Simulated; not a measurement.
# TaS3: one candidate structure, part 3 of 4

Aim: relax TaS3 from this start, BCl3 type (P6_3/m, No. 176), and see where it ends.

DFT PBE, scalar-relativistic, plane waves, PAW.

### Step 4. Coarse relaxation (candidate A)

File input.yaml:

```yaml
crystal:
  lattice:
    - [6.9889569009, 0.0, 0.0]
    - [-3.4944784504, 6.0526142221, 0.0]
    - [0.0, 0.0, 3.3770790854]
  atoms:
    - { symbol: Ta, position: [0.3333333333, 0.6666666667, 0.25] }
    - { symbol: Ta, position: [0.6666666667, 0.3333333333, 0.75] }
    - { symbol: S, position: [0.9223648432, 0.3021211468, 0.25] }
    - { symbol: S, position: [0.6202436964, 0.9223648432, 0.75] }
    - { symbol: S, position: [0.6978788532, 0.6202436964, 0.25] }
    - { symbol: S, position: [0.0776351568, 0.6978788532, 0.75] }
    - { symbol: S, position: [0.3797563036, 0.0776351568, 0.25] }
    - { symbol: S, position: [0.3021211468, 0.3797563036, 0.75] }
basis:
  ecutwfc: 420
kpoints:
  mp_grid: { grid: [3, 3, 6] }
hamiltonian:
  xc: pbe
scf:
  occupations: { method: gaussian, width: 0.1 }
  lower_state_search: "off"
output:
  forces: true
  stress: true
  eigenvalues: true
relax:
  adjacent_minimum: "off"
  f_tol: 0.04
  max_steps: 70
  cell: { stress_tol: 0.4 }
```

Launch:

```sh
> dft run input.yaml --threads 1 --pin off --max-ram 2560MiB --backend cpu --events-out ev --progress --plain --runs-dir out
```

The program printed:

```text
Warning: RAYON_NUM_THREADS=1 ignored (pool sized by the plan → 1); use --threads N
Engine: dft, aarch64-unknown-linux-gnu
Pseudopotentials: kind: paw
Pseudopotential: Ta, paw, valence charge 13, recommended cutoff 420 eV (normal), Ta.paw
Pseudopotential: S, paw, valence charge 6, recommended cutoff 420 eV (normal), S.paw
Functional definition: PBE
  parameter kappa = 0.804
  parameter beta = 0.06672455060314922
  exchange = pbe_x(kappa = kappa, mu = beta*pi^2/3)
  correlation = pbe_c(beta = beta)
Crystal: 8 atoms, lattice volume = 142.855 Å³
Basis set: ecut = 420 eV, 2789 PW (Γ), exchange–correlation on 96×96×48 points (8 copies of the dense FFT grid, shifted against one another)
Bands: 39, of which v1, the nominal top of the filled ones, is band 31 counted from 1 (30 counted from 0)
Symmetry: 12 space group operations
Space group: P63/m (ITA 176), of the structure as read, at distance tolerance 5.2e-5 Å
k-points: 12 of 54
Non-local potential: Ta, projectors of the file, l = 0: 3, l = 1: 2, l = 2: 2, l = 3: 1
Non-local potential: S, projectors of the file, l = 0: 2, l = 1: 2, l = 2: 2
PAW form: soft (Blöchl's): semilocal exchange-correlation on the pseudo side does not see the compensation charge
PAW one-centre angular grid: Ta, 590 points (default); XC on 64 Gauss nodes
PAW one-centre angular grid: S, 110 points (default); XC on 64 Gauss nodes
Initial density: superposition of atomic densities (neutral atoms: chi_scale 0, normalization atom), corrected by the library's trained network
Initial wavefunctions: pseudopotential atomic-orbital guess
Functional: x = pbe(κ = 0.804, μ = 0.2195149727645171), c = pbe(β = 0.06672455060314922)
SCF iter   1: F=—  HF=-25281.624518 eV  |F-HF|=—  |Δ(HF+E_count)|=         —  Δρ=5.63e-3  dr2=4.27e-2  ethr=1.77e-3  ⟨swp⟩=6.1  Hψ=2067  notcnv=0
preconditioner: auto → LDOS  [metal: Δε(μ)=0.054 eV  Ē_g=8.215 eV  σ=0.100 eV  W_gap=0.30  n_scr=32 (ndim 8)  ℏωp=21.1 eV  f_vac=0.036  D(μ)=4.47/eV (n_scr^D=32)  β→1.0]
SCF iter   2: F=—  HF=-25281.633487 eV  |F-HF|=—  |Δ(HF+E_count)|=   8.97e-3  Δρ=3.01e-3  dr2=1.69e-2  ethr=6.88e-5  ⟨swp⟩=2.2  Hψ=934  notcnv=0  defer=7
SCF iter   3: F=—  HF=-25281.628799 eV  |F-HF|=—  |Δ(HF+E_count)|=   4.69e-3  Δρ=6.12e-4  dr2=7.51e-4  ethr=2.72e-5  ⟨swp⟩=2.0  Hψ=699  notcnv=0  defer=7
SCF iter   4: F=—  HF=-25281.628792 eV  |F-HF|=—  |Δ(HF+E_count)|=   7.31e-6  Δρ=1.51e-4  dr2=4.63e-5  ethr=1.21e-6  ⟨swp⟩=2.0  Hψ=687  notcnv=0  defer=7
SCF iter   5: F=—  HF=-25281.629114 eV  |F-HF|=—  |Δ(HF+E_count)|=   3.22e-4  Δρ=3.15e-5  dr2=3.07e-6  ethr=7.47e-8  ⟨swp⟩=2.0  Hψ=692  notcnv=0  defer=7
SCF iter   6: F=-25281.629114 eV  HF=-25281.629114 eV  |F-HF|=2.53e-8  |Δ(HF+E_count)|=   1.43e-7  Δρ=7.53e-6  dr2=8.62e-8  ethr=1.61e-10  ⟨swp⟩=9.6  Hψ=2612  notcnv=0
SCF 1 converged in 6 iterations: F = -25281.629114 eV  dr2 = 8.62e-8
relax step   1: F+E_penalty+E_count = -25281.62911421 eV  Δ(F+E_penalty+E_count) = +0.000e0 eV  max|allowed force component| = 1.014e-2 eV/Å  Δτ_max = 0.0000 Å  P = +0.088 GPa  Ω = 142.855 Å³  (6 SCF iters, dr2 threshold 1.00e-7 eV, accepted)
Crystal: 8 atoms, lattice volume = 143.072 Å³
Initial density: handed on by an earlier stage of this run
Initial wavefunctions: those handed on with the density
iter 1 solved again at ethr=3.63e-6 eV; its pass at ethr=3.10e-3 eV (dr2=2.25e-3 eV) is discarded
SCF iter   1: F=—  HF=-25281.630310 eV  |F-HF|=—  |Δ(HF+E_count)|=         —  Δρ=8.67e-4  dr2=2.12e-3  ethr=3.63e-6  ⟨swp⟩=2.5  Hψ=2503  notcnv=0
preconditioner: auto → LDOS  [metal: Δε(μ)=0.057 eV  Ē_g=8.238 eV  σ=0.100 eV  W_gap=0.31  n_scr=32 (ndim 8)  ℏωp=21.1 eV  f_vac=0.034  D(μ)=5.07/eV (n_scr^D=32)  β→1.0]
SCF iter   2: F=—  HF=-25281.630016 eV  |F-HF|=—  |Δ(HF+E_count)|=   2.94e-4  Δρ=3.88e-4  dr2=4.73e-4  ethr=3.42e-6  ⟨swp⟩=2.0  Hψ=674  notcnv=0
SCF iter   3: F=—  HF=-25281.630241 eV  |F-HF|=—  |Δ(HF+E_count)|=   2.25e-4  Δρ=7.27e-5  dr2=1.25e-5  ethr=7.62e-7  ⟨swp⟩=2.0  Hψ=683  notcnv=0
SCF iter   4: F=-25281.630237 eV  HF=-25281.630238 eV  |F-HF|=3.29e-7  |Δ(HF+E_count)|=   3.09e-6  Δρ=1.82e-5  dr2=5.82e-7  ethr=1.07e-9  ⟨swp⟩=5.2  Hψ=2348  notcnv=0
SCF 2 converged in 4 iterations: F = -25281.630237 eV  dr2 = 5.82e-7
relax step   2: F+E_penalty+E_count = -25281.63023743 eV  Δ(F+E_penalty+E_count) = -1.123e-3 eV  max|allowed force component| = 3.591e-2 eV/Å  Δτ_max = 0.0029 Å  P = +0.002 GPa  Ω = 143.072 Å³  energy of the carried Pulay correction = -2.375e-5 eV  (4 SCF iters, dr2 threshold 6.65e-7 eV, accepted)
Initial wavefunctions: pseudopotential atomic-orbital guess (no wavefunctions were taken with the density)
iter 1 solved again at ethr=1.51e-7 eV; its pass at ethr=3.10e-3 eV (dr2=9.39e-5 eV) is discarded
SCF iter   1: F=—  HF=-25281.629879 eV  |F-HF|=—  |Δ(HF+E_count)|=         —  Δρ=5.29e-5  dr2=6.95e-7  ethr=1.51e-7  ⟨swp⟩=4.1  Hψ=3415  notcnv=0
preconditioner: auto → LDOS  [metal: Δε(μ)=0.061 eV  Ē_g=8.232 eV  σ=0.100 eV  W_gap=0.33  n_scr=32 (ndim 8)  ℏωp=21.1 eV  f_vac=0.034  D(μ)=5.07/eV (n_scr^D=32)  β→1.0]
SCF iter   2: F=—  HF=-25281.630260 eV  |F-HF|=—  |Δ(HF+E_count)|=   3.81e-4  Δρ=1.22e-5  dr2=3.04e-7  ethr=1.12e-9  ⟨swp⟩=2.2  Hψ=892  notcnv=0
SCF iter   3: F=—  HF=-25281.630260 eV  |F-HF|=—  |Δ(HF+E_count)|=   3.18e-7  Δρ=4.06e-6  dr2=1.03e-8  ethr=4.91e-10  ⟨swp⟩=2.0  Hψ=691  notcnv=0
SCF iter   4: F=-25281.630260 eV  HF=-25281.630260 eV  |F-HF|=1.90e-9  |Δ(HF+E_count)|=   2.29e-7  Δρ=6.24e-7  dr2=7.63e-10  ethr=8.26e-12  ⟨swp⟩=7.3  Hψ=2093  notcnv=0
SCF 3 converged in 4 iterations: F = -25281.630260 eV  dr2 = 7.63e-10
relax step   3: F+E_penalty+E_count = -25281.63025995 eV  Δ(F+E_penalty+E_count) = -2.251e-5 eV  max|allowed force component| = 3.593e-2 eV/Å  Δτ_max = 0.0000 Å  P = +0.001 GPa  Ω = 143.072 Å³  stress off target by 5.96e-2 GPa  SCF on the basis re-selected at this cell (its energy is not comparable with the rows above)  (4 SCF iters)
basis re-selected at this cell: Δ(F+E_penalty+E_count) = -2.251e-5 eV, ΔP = -0.001 GPa vs the last step (what re-selecting the basis moved, of the pressure what is left beyond the Pulay correction that the steps carried, after the strain that the cell walked since its last selection, with what the two solves' SCF thresholds leave and, on support functions, any second-order correction that the steps lacked; it is no measure of the basis error at this ecutwfc). This SCF's stress stands 5.96e-2 GPa from its target on what of the cell is left free (relax.cell.stress_tol is 4.00e-1 GPa) and its largest allowed force component is 3.59e-2 eV/Å (relax.f_tol is 4.00e-2 eV/Å): within both
SCF converged after 4 iterations
Free energy (F): -25281.630260 eV
Harris-Foulkes:  -25281.630260 eV  (|F-HF|=1.90e-9)
Internal energy: -25281.604899 eV  (E = F + TS)
E sigma→0 (E₀):  -25281.617579 eV
Entropy (-TS):   -0.025361 eV (-3.170 meV/atom)
Fermi energy:    10.139639 eV
--- Per-component energies (eV) ---
  E_band       = -325.792306
  E_kinetic    = 1368.990749
  E_local      = -2785.966221  (includes V_loc(G=0)·N_el)
  E_nonlocal   = 200.228020
  E_hartree    = 1039.401026
  E_xc         = -1019.475001
  E_vxc        = -932.935475  (∫ρ·V_xc dr)
  E_paw        = -20393.953459  (= ΣΔE_a)
  E_vpaw       = -254.912932  (= ΣTr[D̂ρ^β])
  E_aug_tail   = 0.000311  (compensation charges beyond the density's cutoff)
  E_ewald      = -3690.830322
  E_smearing   = -0.025361  (= −TS)
  E_closure    = 0.000000  (closes the sum)
  Σ components = -25281.630260   (vs F -25281.630260, Δ=0.00e0)
--- Forces (eV/Å), atoms counted from 1 ---
  atom   1  Ta     0.00000000     0.00000000     0.00000000
  atom   2  Ta    -0.00000000     0.00000000    -0.00000000
  atom   3  S      0.03224710     0.01599737    -0.00000000
  atom   4  S      0.00226942     0.03592550    -0.00000000
  atom   5  S     -0.02997768     0.01992813     0.00000000
  atom   6  S     -0.03224710    -0.01599737     0.00000000
  atom   7  S     -0.00226942    -0.03592550     0.00000000
  atom   8  S      0.02997768    -0.01992813     0.00000000
  max |Σ_I F_I| component: 1.39e-17 eV/Å
--- Stress (GPa, compression-positive) ---
        0.031458       0.000000       0.000000
       -0.000000       0.031458      -0.000000
        0.000000      -0.000000      -0.059552
  P = ⅓ Tr σ = 0.0011 GPa (0.011 kbar)
--- Band table (eV; the first three rows and the last of 12) ---
  k-point 0: bands = ["-58.3293", "-58.3290", "-24.8091", "-24.8091", "-24.7938", "-24.7938", "-24.7578", "-24.7546", "-5.1047", "-2.7082", "-2.7082", "-2.5052", "-2.5052", "-1.6101", "4.0253", "4.3922", "5.1216", "5.1216", "6.9746", "7.1111", "7.1111", "7.2970", "7.2970", "7.3455", "7.8503", "7.8503", "8.1469", "8.7989", "8.7989", "10.5640", "10.5640", "10.9284", "11.4599", "11.4599", "11.9539", "13.1487", "13.1487", "13.3570", "13.3570"]
  k-point 1: bands = ["-58.3281", "-58.3278", "-24.8026", "-24.8026", "-24.8009", "-24.7982", "-24.7892", "-24.7892", "-4.7884", "-2.6118", "-2.6118", "-2.4118", "-2.4118", "-1.5329", "3.9173", "4.7966", "5.2809", "5.2809", "5.5934", "5.5934", "6.7710", "6.8614", "6.8614", "7.0489", "8.3148", "8.3148", "8.6822", "8.8476", "8.8476", "9.9402", "10.1637", "10.1637", "12.0179", "12.0179", "12.1878", "13.2367", "13.2367", "13.5972", "14.1561"]
  k-point 2: bands = ["-58.3254", "-58.3253", "-24.8860", "-24.8846", "-24.7886", "-24.7886", "-24.7809", "-24.7809", "-3.9157", "-2.3832", "-2.3832", "-2.2327", "-2.2327", "-1.7543", "3.8683", "4.4948", "4.4948", "5.0176", "5.0176", "5.7193", "6.3951", "6.3951", "6.5566", "6.9029", "7.9715", "7.9715", "8.4539", "8.4539", "8.8424", "8.8916", "9.4507", "9.4507", "12.3994", "13.0704", "13.0704", "13.2049", "14.1005", "14.1005", "14.4111"]
  k-point 11: bands = ["-58.3241", "-58.3241", "-24.9278", "-24.9278", "-24.7791", "-24.7791", "-24.7789", "-24.7789", "-2.4772", "-2.4772", "-2.3668", "-2.3668", "-2.2896", "-2.2896", "3.8002", "3.8002", "4.6464", "4.6464", "5.0754", "5.0754", "6.4574", "6.4574", "6.8387", "6.8387", "7.3127", "7.3127", "8.4729", "8.4729", "9.0887", "9.0887", "10.0967", "10.0967", "13.0712", "13.0712", "13.0914", "13.0914", "13.3540", "13.3540", "14.6935"]
--- Relaxed structure (2 steps of the walk, 2 accepted, 1 SCFs on fresh bases) ---
  F+E_penalty+E_count = -25281.63025995 eV   max|allowed force component| = 3.593e-2 eV/Å   (the final SCF, on the basis selected at the relaxed cell)
  cell:  # Å, volume = 143.0723 Å³
    - [6.970005238961232, -2.878928632735236e-11, 0.0]
    - [-3.485002619455684, 6.036201601465448, 0.0]
    - [0.0, 0.0, 3.400625556146001]
  atoms:
    - { symbol: Ta, position: [0.33333333333333326, 0.6666666666666666, 0.24999999999999997] }
    - { symbol: Ta, position: [0.6666666666666666, 0.3333333333333332, 0.7499999999999999] }
    - { symbol: S, position: [0.9218982567963931, 0.3019606900286358, 0.24999999999999997] }
    - { symbol: S, position: [0.6199375667677574, 0.921898256796393, 0.7499999999999999] }
    - { symbol: S, position: [0.698039309971364, 0.6199375667677572, 0.24999999999999997] }
    - { symbol: S, position: [0.07810174320360674, 0.698039309971364, 0.7499999999999999] }
    - { symbol: S, position: [0.38006243323224254, 0.07810174320360672, 0.24999999999999997] }
    - { symbol: S, position: [0.30196069002863585, 0.3800624332322425, 0.7499999999999999] }
```

It took 13 s on 1 thread of Arm Neoverse V2, shared host; peak memory 0.4 GiB.

Step by step:

| step | energy from step 1 (eV/cell) | largest force component (eV/Å) | pressure (GPa) | volume (Å³) |
| --- | --- | --- | --- | --- |
| 1 | 0.0000 | 0.0101 | 0.09 | 142.86 |
| 2 | -0.0011 | 0.0359 | 0.00 | 143.07 |
| 3 | -0.0011 | 0.0359 | 0.00 | 143.07 |

Step 1 is the start. Step 3 repeats the geometry before it on a plane-wave basis chosen anew for that cell, so its energy need not be comparable with the rows above.

|  | before | after | change |
| --- | --- | --- | --- |
| a (Å) | 6.989 | 6.970 | -0.3 % |
| b (Å) | 6.989 | 6.970 | -0.3 % |
| c (Å) | 3.377 | 3.401 | +0.7 % |
| volume (Å³/atom) | 17.86 | 17.88 | +0.2 % |
| shortest distance (Å) | 2.546 | 2.548 | +0.1 % |
| space group (0.01 Å) | P6_3/m | P6_3/m | same |

Forces and stress were held to the start's 12 operations: a distortion of lower symmetry was not tested.

(Continued in part 4 of 4.)
